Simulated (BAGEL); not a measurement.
# C2H2ClSi (SMILES C#C[SiH]Cl): UHF/STO-3G (density fitting with qzvpp-jkfit)

Aim: the vertical doublet–quartet gap of C2H2ClSi at UHF/STO-3G (density fitting with qzvpp-jkfit), from 2 runs. 

Program for the calculation: BAGEL 1.2.2.

1 further run of the same task is left out (it didn't finish).

## (1) Starting point

The species is C2H2ClSi (6 atoms), meant as a doublet with charge 0. As SMILES, `C#C[SiH]Cl`. The coordinates come from a PBE0-D4/def2-TZVP relaxation.

Bond lengths: C1–C2 1.209 Å, C2–Si3 1.803 Å, Si3–Cl4 2.050 Å, C1–H5 1.066 Å, Si3–H6 1.483 Å. Angles: C1–C2–Si3 173.7°, C2–Si3–Cl4 110.6°, C2–C1–H5 179.1°, C2–Si3–H6 111.0°, Cl4–Si3–H6 109.1°.

## (2) A single-point energy at UHF/STO-3G (density fitting with qzvpp-jkfit)

The input, job.json:

```json
{ "bagel" : [

{
  "title" : "molecule",
  "basis" : "sto-3g",
  "df_basis" : "qzvpp-jkfit",
  "angstrom" : true,
  "geometry" : [
    { "atom" : "C", "xyz" : [       0.714800,       0.643200,      -1.492400 ] },
    { "atom" : "C", "xyz" : [       0.338800,       0.173700,      -0.443400 ] },
    { "atom" : "Si", "xyz" : [      -0.056100,      -0.632400,       1.120600 ] },
    { "atom" : "Cl", "xyz" : [      -1.813800,      -1.676600,       0.970900 ] },
    { "atom" : "H", "xyz" : [       1.032800,       1.066900,      -2.417800 ] },
    { "atom" : "H", "xyz" : [      -0.174500,       0.361200,       2.215700 ] }
  ]
},

{ "title" : "uhf", "nopen" : 1 },

{ "title" : "print", "file" : "orbitals.molden", "orbitals" : true }

]}
```

Run with:

```console
$ BAGEL_NUM_THREADS=1 BAGEL job.json > job.out
```

Output:

```text
* using 1 threads per process

  ===============================================================
  ===============================================================

  *** Geometry ***

  { "atom" : "C", "xyz" : [      1.350776,      1.215472,     -2.820227 ] },
  { "atom" : "C", "xyz" : [      0.640239,      0.328245,     -0.837905 ] },
  { "atom" : "Si", "xyz" : [     -0.106014,     -1.195063,      2.117627 ] },
  { "atom" : "Cl", "xyz" : [     -3.427585,     -3.168315,      1.834735 ] },
  { "atom" : "H", "xyz" : [      1.951709,      2.016149,     -4.568980 ] },
  { "atom" : "H", "xyz" : [     -0.329757,      0.682569,      4.187066 ] },

  Number of auxiliary basis functions:      442

  Since a DF basis is specified, we compute 2- and 3-index integrals:
    o Being stored without compression. Storage requirement is 0.003 GB

  Number of basis functions:       30
  Number of electrons      :       45

    * METHOD: MOLECULE                             0.13

  *** Open-shell HF ***

  === Nuclear Repulsion ===
   164.5453537853

      * DIIS with orbital gradients will be used.

  === UHF iteration (sto-3g) ===
      0       -816.02939545          0.01804522           0.03
      1       -816.08345389          0.00533001           0.03
      2       -816.08791353          0.00315622           0.03
      3       -816.08889804          0.00130886           0.03
      4       -816.08945774          0.00026293           0.03
      5       -816.08969147          0.00013141           0.03
      6       -816.08991839          0.00010405           0.03
      7       -816.09016089          0.00009364           0.03
      8       -816.09088619          0.00007541           0.03
      9       -816.09150353          0.00006311           0.03
     10       -816.09243587          0.00005367           0.03
     11       -816.09281323          0.00004481           0.03
     12       -816.09261095          0.00003021           0.03
     13       -816.09285855          0.00001598           0.03
     14       -816.09295851          0.00001040           0.03
     15       -816.09300069          0.00000567           0.03
     16       -816.09300573          0.00000286           0.03
     17       -816.09300595          0.00000086           0.03
     18       -816.09300606          0.00000030           0.03
     19       -816.09300606          0.00000013           0.03
     20       -816.09300607          0.00000007           0.03
     21       -816.09300607          0.00000002           0.03
     22       -816.09300607          0.00000001           0.03
     23       -816.09300607          0.00000001           0.03
    * SCF iteration converged.

    * S^2 (UHF) is 1.0061

    * Permanent dipole moment:
           (   -1.107058,    -0.416528,    -0.121006) a.u.

    * METHOD: UHF                                  0.83

    * METHOD: PRINT                                0.00

  ===============================================================
```

Run time: 1.1 s. Hardware: 1 thread of Arm Neoverse V1, shared host.

## (3) The quartet, same level

The input, job.json:

```json
{ "bagel" : [

{
  "title" : "molecule",
  "basis" : "sto-3g",
  "df_basis" : "qzvpp-jkfit",
  "angstrom" : true,
  "geometry" : [
    { "atom" : "C", "xyz" : [    0.714800,    0.643200,   -1.492400 ] },
    { "atom" : "C", "xyz" : [    0.338800,    0.173700,   -0.443400 ] },
    { "atom" : "Si", "xyz" : [   -0.056100,   -0.632400,    1.120600 ] },
    { "atom" : "Cl", "xyz" : [   -1.813800,   -1.676600,    0.970900 ] },
    { "atom" : "H", "xyz" : [    1.032800,    1.066900,   -2.417800 ] },
    { "atom" : "H", "xyz" : [   -0.174500,    0.361200,    2.215700 ] }
  ]
},
{ "title" : "uhf", "nopen" : 3 },
{ "title" : "print", "file" : "orbitals.molden", "orbitals" : true }

]}
```

Run with:

```console
$ BAGEL_NUM_THREADS=1 BAGEL job.json > job.out
```

Output:

```text
* using 1 threads per process

  ===============================================================
  ===============================================================

  *** Geometry ***

  { "atom" : "C", "xyz" : [      1.350776,      1.215472,     -2.820227 ] },
  { "atom" : "C", "xyz" : [      0.640239,      0.328245,     -0.837905 ] },
  { "atom" : "Si", "xyz" : [     -0.106014,     -1.195063,      2.117627 ] },
  { "atom" : "Cl", "xyz" : [     -3.427585,     -3.168315,      1.834735 ] },
  { "atom" : "H", "xyz" : [      1.951709,      2.016149,     -4.568980 ] },
  { "atom" : "H", "xyz" : [     -0.329757,      0.682569,      4.187066 ] },

  Number of auxiliary basis functions:      442

  Since a DF basis is specified, we compute 2- and 3-index integrals:
    o Being stored without compression. Storage requirement is 0.003 GB

  Number of basis functions:       30
  Number of electrons      :       45

    * METHOD: MOLECULE                             0.13

  *** Open-shell HF ***

  === Nuclear Repulsion ===
   164.5453537853

      * DIIS with orbital gradients will be used.

  === UHF iteration (sto-3g) ===
      0       -815.80229240          0.01577948           0.03
      1       -815.86852761          0.00527714           0.03
      2       -815.88046015          0.00273969           0.03
      3       -815.88580502          0.00164997           0.03
      4       -815.88771947          0.00118169           0.03
      5       -815.88935754          0.00066161           0.03
      6       -815.89016401          0.00020442           0.03
      7       -815.89026212          0.00010115           0.03
      8       -815.89030221          0.00007526           0.03
      9       -815.89033704          0.00006070           0.03
     10       -815.89035956          0.00005502           0.03
     11       -815.89037971          0.00004912           0.03
     12       -815.89039494          0.00004322           0.03
     13       -815.89040116          0.00003828           0.03
     14       -815.89040288          0.00003561           0.03
     15       -815.89040516          0.00003345           0.03
     16       -815.89041016          0.00002805           0.03
     17       -815.89041396          0.00001866           0.03
     18       -815.89041474          0.00001064           0.03
     19       -815.89041458          0.00000727           0.03
     20       -815.89041493          0.00000581           0.03
     21       -815.89041536          0.00000472           0.03
     22       -815.89041598          0.00000209           0.03
     23       -815.89041602          0.00000151           0.03
     24       -815.89041602          0.00000141           0.03
     25       -815.89041602          0.00000136           0.03
     26       -815.89041603          0.00000125           0.03
     27       -815.89041603          0.00000094           0.03
     28       -815.89041603          0.00000061           0.03
     29       -815.89041604          0.00000046           0.03
     30       -815.89041604          0.00000034           0.03
     31       -815.89041604          0.00000021           0.03
     32       -815.89041604          0.00000010           0.03
     33       -815.89041604          0.00000008           0.03
     34       -815.89041604          0.00000007           0.03
     35       -815.89041604          0.00000006           0.03
     36       -815.89041604          0.00000005           0.03
     37       -815.89041604          0.00000003           0.03
     38       -815.89041604          0.00000003           0.03
     39       -815.89041604          0.00000002           0.03
     40       -815.89041604          0.00000002           0.03
     41       -815.89041604          0.00000001           0.03
     42       -815.89041604          0.00000001           0.03
    * SCF iteration converged.

    * S^2 (UHF) is 3.8213

    * Permanent dipole moment:
           (   -1.178721,    -0.507865,    -0.004200) a.u.

    * METHOD: UHF                                  1.44

    * METHOD: PRINT                                0.00

  ===============================================================
```

It took 1.8 s on 1 thread of Arm Neoverse V1, shared host.

## (4) What came out

Level: UHF/STO-3G (density fitting with qzvpp-jkfit).

```
                                        quantity          value
                           doublet: total energy  -816.09301 Eh
                          doublet: dipole moment         3.02 D
                                   doublet: ⟨S²⟩          1.006
                           quartet: total energy  -815.89042 Eh
                          quartet: dipole moment         3.26 D
                                   quartet: ⟨S²⟩          3.821
vertical energy of the quartet above the doublet       5.513 eV
```

In words: At this shape the quartet lies 5.51 eV (127 kcal/mol) above the doublet. In a minimal basis such a difference can be off by several eV, whatever the method. ⟨S²⟩ (doublet) is 1.01 where a pure doublet has 0.75: the reference is spin-contaminated.
